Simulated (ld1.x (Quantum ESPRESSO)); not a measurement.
**Tin: generating and testing a PAW potential**

Do these settings give a usable potential? It is generated, then checked for transferability, scattering, ghosts and hardness.

Program: ld1.x (Quantum ESPRESSO) 7.5. Reference atom: PBEsol, scalar-relativistic, spherical and spin-unpolarised. All values are calculated.

### Step 1. The design

Typed settings, in words:

```
element                 : tin (Sn, Z = 50)
type                    : PAW
frozen core             : [Kr]
valence charge          : 14
reference configuration : 4d10 5s2 5p1 (charge +1)
partial waves           : 5s (bound): rcut 1.60, rcutus 2.05 bohr; 5s channel at -0.7 Ry: rcut 1.60, rcutus 2.05 bohr; 5p (bound): rcut 2.05, rcutus 2.50 bohr; 5p channel at 3.8 Ry: rcut 2.05, rcutus 2.50 bohr; 4d (bound): rcut 1.10, rcutus 1.30 bohr; 4d channel at -2 Ry: rcut 1.10, rcutus 1.30 bohr
local potential         : all-electron potential smoothed inside 2.10 bohr (lloc = -1)
core correction         : not asked for
augmentation charge     : BESSEL, radius 1.20 bohr
```

The nodes and maxima of the atom's own shells, from an earlier all-electron run, set the scale for the radii.

All-electron outer shells of the reference configuration (PBEsol, scalar-relativistic, ld1.x):

| shell | level (eV) | outermost node (bohr) | outermost maximum (bohr) |
| --- | --- | --- | --- |
| 4s | -141.76 | 0.40 | 0.74 |
| 4p | -97.58 | 0.41 | 0.79 |
| 4d | -33.78 | 0.39 | 0.88 |
| 5s | -17.88 | 0.98 | 1.99 |
| 5p | -10.28 | 1.08 | 2.43 |

### Step 2. The generation run

Sn.in

```
 &input
   title='Sn', zed=50., rel=1, dft='PBESOL', iswitch=3,
   config='[Kr] 4d10 5s2 5p1',
   nld=3, rlderiv=2.70, eminld=-4.0, emaxld=5.0, deld=0.02
 /
 &inputp
   pseudotype=3, lpaw=.true., tm=.true., lloc=-1, rcloc=2.10,
   nlcc=.false.,
   which_augfun='BESSEL', rmatch_augfun=1.20,
   file_pseudopw='Sn.UPF', file_wfcaegen='ae.wfc', file_wfcncgen='nc.wfc', file_beta='beta', file_chi='chi', file_wfcusgen='us.wfc'
 /
6
5S  1  0   2.00   0.00  1.60  2.05  0.0
5S  1  0   0.00  -0.70  1.60  2.05  0.0
5P  2  1   1.00   0.00  2.05  2.50  0.0
5P  2  1   0.00   3.80  2.05  2.50  0.0
4D  3  2  10.00   0.00  1.10  1.30  0.0
4D  3  2   0.00  -2.00  1.10  1.30  0.0
 &test
   configts(1)='4d10 5s2 5p1'
 /
```

The run is started by

```console
$ ld1.x < Sn.in > Sn.out
```

The output, Sn.out (without the banner and most projector matrices):

```text
     Program LD1 v.7.5
     --------------------------- All-electron run ----------------------------

     Sn
     scalar relativistic calculation

     atomic number is 50.00
     dft =PBESOL   lsd =0 sic =0 latt =0  beta=0.20 tr2=1.0E-14
     Exchange-correlation= PBESOL
                           (   1   4  10   8   0   0   0)
     mesh =1243 r(mesh) = 100.78374 a.u. xmin = -7.00 dx = 0.01250
     1 Ry =  13.60569312 eV, c = 137.03599908

     n l     nl                  e(Ry)          e(Ha)          e(eV)
     1 0     1S 1( 2.00)     -2131.9808     -1065.9904    -29007.0759
     2 0     2S 1( 2.00)      -322.3722      -161.1861     -4386.0967
     2 1     2P 1( 6.00)      -289.5036      -144.7518     -3938.8971
     3 0     3S 1( 2.00)       -62.6668       -31.3334      -852.6246
     3 1     3P 1( 6.00)       -51.9276       -25.9638      -706.5106
     4 0     4S 1( 2.00)       -10.4191        -5.2096      -141.7596
     4 1     4P 1( 6.00)        -7.1719        -3.5860       -97.5793
     3 2     3D 1(10.00)       -35.3835       -17.6918      -481.4171
     4 2     4D 1(10.00)        -2.4831        -1.2415       -33.7837
     5 0     5S 1( 2.00)        -1.3145        -0.6572       -17.8841
     5 1     5P 1( 1.00)        -0.7558        -0.3779       -10.2836

     final scf error:  3.9E-15 reached in  24 iterations

     Etot =  -12348.401615 Ry,   -6174.200807 Ha, -168008.562931 eV

     Ekin =   12891.967335 Ry,    6445.983668 Ha,  175404.151318 eV
     Encl =  -29838.483491 Ry,  -14919.241746 Ha, -405973.249636 eV
     Eh   =    4921.681945 Ry,    2460.840972 Ha,   66962.894187 eV
     Exc  =    -323.567404 Ry,    -161.783702 Ha,   -4402.358800 eV

     normalization and overlap integrals

     s(1S/1S) =  1.000000  <r> =   0.0291  <r2> =    0.0011  r(max) =   0.0188
     s(2S/2S) =  1.000000  <r> =   0.1256  <r2> =    0.0186  r(max) =   0.1068
     s(2P/2P) =  1.000000  <r> =   0.1096  <r2> =    0.0147  r(max) =   0.0853
     s(3S/3S) =  1.000000  <r> =   0.3396  <r2> =    0.1318  r(max) =   0.3090
     s(3P/3P) =  1.000000  <r> =   0.3379  <r2> =    0.1325  r(max) =   0.3013
     s(4S/4S) =  1.000000  <r> =   0.8185  <r2> =    0.7584  r(max) =   0.7412
     s(4P/4P) =  1.000000  <r> =   0.8859  <r2> =    0.8972  r(max) =   0.7890
     s(3D/3D) =  1.000000  <r> =   0.3147  <r2> =    0.1176  r(max) =   0.2498
     s(4D/4D) =  1.000000  <r> =   1.0972  <r2> =    1.4312  r(max) =   0.8829
     s(5S/5S) =  1.000000  <r> =   2.3010  <r2> =    5.9997  r(max) =   1.9897
     s(5P/5P) =  1.000000  <r> =   2.8858  <r2> =    9.5267  r(max) =   2.4302

     ------------------------ End of All-electron run ------------------------

     --------------------- Generating PAW atomic setup --------------------

      Generating local potential from pseudized AE potential:
      Matching radius rcloc =   2.1000

      Local pseudo, rcloc= 2.092 Estimated cut-off energy=     5.44 Ry

      Computing core charge for PAW:

       r > 0.65 : true rho core
       r < 0.65 : rho core = a sin(br)/r    a=  25.92  b=   3.29

      Integrated core pseudo-charge :  11.45
      Wfc-us  5S rcutus= 2.040  Estimated cut-off energy=    10.80 Ry
      Wfc-us  5S rcutus= 2.040  Estimated cut-off energy=    11.73 Ry
      Wfc-us  5P rcutus= 2.492  Estimated cut-off energy=    12.13 Ry
      Wfc-us  5P rcutus= 2.492  Estimated cut-off energy=    24.81 Ry
      Wfc-us  4D rcutus= 1.301  Estimated cut-off energy=    68.75 Ry
      Wfc-us  4D rcutus= 1.301  Estimated cut-off energy=    70.68 Ry

     Required augmentation: BESSEL   radius:    1.200000
     Suggested rho cutoff for augmentation:  68.17 Ry

     Estimated PAW energy = -435.739187 Ryd

     The PAW screened D coefficients
     1.35498     1.13632     0.00000     0.00000     0.00000     0.00000
     1.13632     0.95363     0.00000     0.00000     0.00000     0.00000
     0.00000     0.00000     0.59434     0.62215     0.00000     0.00000
     0.00000     0.00000     0.62215     0.98901     0.00000     0.00000
     0.00000     0.00000     0.00000     0.00000    -5.32894    -3.15906
     0.00000     0.00000     0.00000     0.00000    -3.15906    -1.87441

     The PAW descreened D coefficients (US)
     0.07370     0.05110     0.00000     0.00000     0.00000     0.00000
     0.05110     0.03470     0.00000     0.00000     0.00000     0.00000
     0.00000     0.00000    -0.47582    -0.30247     0.00000     0.00000
     0.00000     0.00000    -0.30247     0.19051     0.00000     0.00000
     0.00000     0.00000     0.00000     0.00000    -4.14006    -2.42724
     0.00000     0.00000     0.00000     0.00000    -2.42724    -1.42399

     ------------------- End of pseudopotential generation -------------------

     [... the all-electron block is printed once more ...]


     Computing logarithmic derivative in   2.70269
     Computing logarithmic derivative in   2.70269
     Computing the partial wave expansion
     R is outside the sphere for l=    0 j= 0.00
     R is outside the sphere for l=    0 j= 0.00
     R is outside the sphere for l=    1 j= 0.00
     R is outside the sphere for l=    1 j= 0.00
     R is outside the sphere for l=    2 j= 0.00
     R is outside the sphere for l=    2 j= 0.00

     ---------------------- Testing the pseudopotential ----------------------

     Sn
     scalar relativistic calculation

     atomic number is 50.00   valence charge is 14.00
     dft = SLA  PW   PSX  PSC   lsd =0 sic =0 latt =0  beta=0.20 tr2=1.0E-14
     mesh =1243 r(mesh) = 100.78374 xmin = -7.00 dx = 0.01250

     n l     nl             e AE (Ry)        e PS (Ry)    De AE-PS (Ry)
     3 2     4D   1(10.00)       -2.48306       -2.48302       -0.00004
     1 0     5S   1( 2.00)       -1.31446       -1.31445       -0.00001
     2 1     5P   1( 1.00)       -0.75583       -0.75582       -0.00001

     eps = 7.1E-16  iter =  6

     Etot =  -12348.401615 Ry,   -6174.200807 Ha, -168008.562931 eV
     Etotps =  -435.739169 Ry,    -217.869585 Ha,   -5928.533416 eV

     Ekin =     255.996020 Ry,     127.998010 Ha,    3483.003292 eV
     Encl =    -481.210966 Ry,    -240.605483 Ha,   -6547.208730 eV
     Ehrt =     113.043264 Ry,      56.521632 Ha,    1538.031963 eV
     Ecxc =    -323.567488 Ry,    -161.783744 Ha,   -4402.359941 eV

     ---------------------- End of pseudopotential test ----------------------
```

Run time: 3.4 s. Hardware: 1 thread, shared host. (Generation and the later configuration tests together.)

All-electron and pseudo partial waves u(r) = r·R(r), from the program's wave files:

```csv
r (bohr),4d AE,4d PS,5p AE,5p PS
0.125,-0.4020,0.0110,-0.0094,0.0057
0.250,-0.4891,0.0812,0.1832,0.0227
0.375,-0.0551,0.2389,0.0343,0.0501
0.500,0.4402,0.4666,-0.1715,0.0867
0.625,0.7931,0.7096,-0.2804,0.1310
0.750,0.9784,0.9032,-0.2793,0.1811
0.875,1.0342,1.0035,-0.2024,0.2350
1.000,1.0081,1.0057,-0.0867,0.2907
1.125,0.9368,0.9393,0.0415,0.3463
1.250,0.8450,0.8451,0.1662,0.4001
1.375,0.7474,0.7474,0.2791,0.4506
1.500,0.6522,0.6522,0.3766,0.4966
1.625,0.5639,0.5639,0.4576,0.5374
1.750,0.4843,0.4843,0.5226,0.5724
1.875,0.4139,0.4139,0.5728,0.6014
2.000,0.3524,0.3524,0.6098,0.6243
2.125,0.2991,0.2991,0.6352,0.6412
2.250,0.2533,0.2533,0.6504,0.6521
2.375,0.2141,0.2141,0.6569,0.6571
2.500,0.1806,0.1806,0.6560,0.6560
2.625,0.1522,0.1522,0.6491,0.6491
2.750,0.1280,0.1280,0.6370,0.6370
2.875,0.1076,0.1076,0.6209,0.6209
3.000,0.0903,0.0903,0.6015,0.6015
3.125,0.0757,0.0757,0.5797,0.5797
3.250,0.0634,0.0634,0.5560,0.5560
```

[end of part 1 of 2]
